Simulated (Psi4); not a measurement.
**C2H4FGa (SMILES C=[CH][GaH][F]): PBE/cc-pVTZ-DK (sfX2C, density fitting with def2-universal-jkfit, sweep point 2)**

Aim: the vertical singlet–triplet gap of C2H4FGa at PBE/cc-pVTZ-DK (sfX2C, density fitting with def2-universal-jkfit, sweep point 2), from 2 runs. 

The calculation is run with Psi4 1.11.

**1. The structure to begin with**

C2H4FGa has 8 atoms, charge 0, and is taken as a singlet. SMILES: `C=[CH][GaH][F]`. Geometry: relaxed at PBE0-D4/def2-TZVP. This is one conformer, not always the lowest.

Bond lengths: C1–C2 1.332 Å, C2–Ga3 1.936 Å, Ga3–F4 1.763 Å, C1–H5 1.088 Å, C1–H6 1.088 Å, C2–H7 1.087 Å, Ga3–H8 1.557 Å. Angles: C1–C2–Ga3 120.9°, C2–Ga3–F4 115.4°, C1–C2–H7 118.8°, Ga3–C2–H7 120.3°, C2–C1–H5 122.2°, C2–C1–H6 122.3°, C2–Ga3–H8 129.9°, F4–Ga3–H8 114.7°, H5–C1–H6 115.5°.

**2. The energy at PBE/cc-pVTZ-DK (sfX2C, density fitting with def2-universal-jkfit, sweep point 2)**

File calc.py:

```python
import psi4

psi4.set_memory(1600000000)
psi4.set_num_threads(1)
psi4.core.set_output_file('run.log', False)

m = psi4.geometry("""
0 1
C     -1.58188974     2.22118409     0.11508432
C      0.64742017     1.07619903    -0.12283220
Ga     0.91028107    -2.57040547    -0.01436192
F      3.98826699    -3.79097958    -0.37718933
H     -3.32988640     1.17257506     0.37813420
H     -1.77842126     4.26662364     0.05971535
H      2.32870950     2.22912094    -0.38229160
H     -1.18466931    -4.60469565     0.34393015
units au
symmetry c1
""")

psi4.set_options({
    'basis': 'cc-pVTZ-DK',
    'reference': 'rks',
    'puream': True,
    'scf_type': 'df',
    'dft_radial_points': 99,
    'dft_spherical_points': 590,
    'df_basis_scf': 'def2-universal-jkfit',
    'relativistic': 'x2c',
})

result = psi4.energy('pbe')
print(f'total energy {result:.8f} hartree = {result * 27.211386:.5f} eV')
```

Launch:

```
$ python calc.py
```

run.log:

```text
[...]
  Running in c1 symmetry.
[...]
  Nuclear repulsion =  246.754450536146976
[...]
  Multiplicity = 1
[...]
  Nalpha       = 28
  Nbeta        = 28
[...]
    Number of basis functions: 189
[...]
    WARNING: The X2C and Dirac Hamiltonians have substatially different eigenvalues!
             This is probably caused by the recontraction of the basis set.
[...]
   @DF-RKS iter   1: -2120.35116325973695   -1.79606e+00   1.20339e-02 ADIIS/DIIS
[...]
   @DF-RKS iter  13: -2122.06112071259622   -2.74417e-08   9.02038e-08 DIIS
[...]
    Orbital Energies [Eh]
    ---------------------
    Doubly Occupied:
       1A   -375.640766     2A    -46.425440     3A    -40.433656
       4A    -40.428763     5A    -40.428303     6A    -24.219936
       7A     -9.913399     8A     -9.905569     9A     -5.458928
      10A     -3.657558    11A     -3.646266    12A     -3.643816
      13A     -1.017297    14A     -0.733790    15A     -0.726093
      16A     -0.724625    17A     -0.723963    18A     -0.717630
      19A     -0.697299    20A     -0.525883    21A     -0.440001
      22A     -0.406200    23A     -0.367459    24A     -0.322088
      25A     -0.315094    26A     -0.308480    27A     -0.270978
      28A     -0.259222
[...]
  @DF-RKS Final Energy: -2122.06112071259622
   => Energetics <=
    Nuclear Repulsion Energy =            246.7544505361469760
    One-Electron Energy =               -3443.6842132655406203
    Two-Electron Energy =                1173.2932056801955696
    DFT Exchange-Correlation Energy =     -98.4245636633981036
    Empirical Dispersion Energy =           0.0000000000000000
    VV10 Nonlocal Energy =                  0.0000000000000000
    Total Energy =                      -2122.0611207125962210
[...]
 Multipole Moments:
 ------------------------------------------------------------------------------------
     Multipole            Electronic (a.u.)      Nuclear  (a.u.)        Total (a.u.)
 ------------------------------------------------------------------------------------
 L = 1.  Multiply by 2.5417464519 to convert [e a0] to [Debye]
 Dipole X            :          4.1863324           -5.0067195           -0.8203871
 Dipole Y            :         -8.1084385            8.7905959            0.6821574
 Dipole Z            :         -0.2200210            0.3023874            0.0823665
 Magnitude           :                                                    1.0701205
[...]
```

The script printed:

```text
total energy -2122.06112071 hartree = -57744.22427 eV
```

It took 41 s on 1 thread of AMD EPYC 7R43 (Zen 3), shared host; peak memory 1.7 GiB.

**3. The triplet**

File c2h4fga.py:

```python
import psi4

psi4.set_memory(1600000000)
psi4.set_num_threads(1)
psi4.core.set_output_file('run.log', False)

geom = psi4.geometry("""
0 3
C     -1.58188974     2.22118409     0.11508432
C      0.64742017     1.07619903    -0.12283220
Ga     0.91028107    -2.57040547    -0.01436192
F      3.98826699    -3.79097958    -0.37718933
H     -3.32988640     1.17257506     0.37813420
H     -1.77842126     4.26662364     0.05971535
H      2.32870950     2.22912094    -0.38229160
H     -1.18466931    -4.60469565     0.34393015
units bohr
symmetry c1
""")

psi4.set_options({
    'basis': 'cc-pVTZ-DK',
    'reference': 'uks',
    'puream': True,
    'scf_type': 'df',
    'dft_radial_points': 99,
    'dft_spherical_points': 590,
    'maxiter': 100,
    'df_basis_scf': 'def2-universal-jkfit',
    'relativistic': 'x2c',
})

e_tot, wfn = psi4.energy('pbe', return_wfn=True)
print(f'total energy {e_tot:.8f} hartree = {e_tot * 27.211386:.5f} eV')
```

Launch:

```
$ python c2h4fga.py
```

run.log:

```text
[...]
  Running in c1 symmetry.
[...]
  Nuclear repulsion =  246.754450536146976
[...]
  Multiplicity = 3
[...]
  Nalpha       = 29
  Nbeta        = 27
[...]
    Number of basis functions: 189
[...]
    WARNING: The X2C and Dirac Hamiltonians have substatially different eigenvalues!
             This is probably caused by the recontraction of the basis set.
[...]
   @DF-UKS iter   1: -2119.66315832996997   -1.10805e+00   1.31009e-02 DIIS/ADIIS
[...]
   @DF-UKS iter  15: -2121.90772783640341   -3.36048e-07   8.77860e-07 DIIS
[...]
   @S^2 Observed:                2.006134808E+00
[...]
    Orbital Energies [Eh]
    ---------------------
    Alpha Occupied:
       1A   -375.627992     2A    -46.413049     3A    -40.420919
       4A    -40.416461     5A    -40.416149     6A    -24.211884
       7A     -9.941171     8A     -9.930333     9A     -5.446151
      10A     -3.643314    11A     -3.634138    12A     -3.631832
      13A     -1.009439    14A     -0.760245    15A     -0.715107
      16A     -0.713222    17A     -0.711096    18A     -0.706946
      19A     -0.705560    20A     -0.549871    21A     -0.457530
      22A     -0.420038    23A     -0.380707    24A     -0.338889
      25A     -0.314926    26A     -0.309164    27A     -0.306383
      28A     -0.264310    29A     -0.128850
    Alpha Virtual:
[...]
  @DF-UKS Final Energy: -2121.90772783640341
   => Energetics <=
    Nuclear Repulsion Energy =            246.7544505361469760
    One-Electron Energy =               -3443.6336939764260023
    Two-Electron Energy =                1173.4323492071016517
    DFT Exchange-Correlation Energy =     -98.4608336032258791
    Empirical Dispersion Energy =           0.0000000000000000
    VV10 Nonlocal Energy =                  0.0000000000000000
    Total Energy =                      -2121.9077278364034100
[...]
 Multipole Moments:
 ------------------------------------------------------------------------------------
     Multipole            Electronic (a.u.)      Nuclear  (a.u.)        Total (a.u.)
 ------------------------------------------------------------------------------------
 L = 1.  Multiply by 2.5417464519 to convert [e a0] to [Debye]
 Dipole X            :          4.0983360           -5.0067195           -0.9083835
 Dipole Y            :         -7.6942613            8.7905959            1.0963346
 Dipole Z            :         -0.2253503            0.3023874            0.0770372
 Magnitude           :                                                    1.4258488
[...]
```

Standard output:

```text
total energy -2121.90772784 hartree = -57740.05024 eV
```

Wall time 77 s (1 thread of AMD EPYC 7R43 (Zen 3), shared host); peak memory 1.7 GiB.

**4. Summary of results**

At PBE/cc-pVTZ-DK (sfX2C, density fitting with def2-universal-jkfit, sweep point 2):

```
                                        quantity           value
                           singlet: total energy  -2122.06112 Eh
                          singlet: dipole moment          2.72 D
                            singlet: HOMO energy        -7.05 eV
                            singlet: LUMO energy        -2.48 eV
                          singlet: HOMO–LUMO gap         4.58 eV
                           triplet: total energy  -2121.90773 Eh
                          triplet: dipole moment          3.62 D
     triplet: HOMO energy (highest over α and β)        -3.51 eV
                                   triplet: ⟨S²⟩           2.006
vertical energy of the triplet above the singlet        4.174 eV
```

In words: At this shape the triplet lies 4.17 eV (403 kJ/mol) above the singlet.
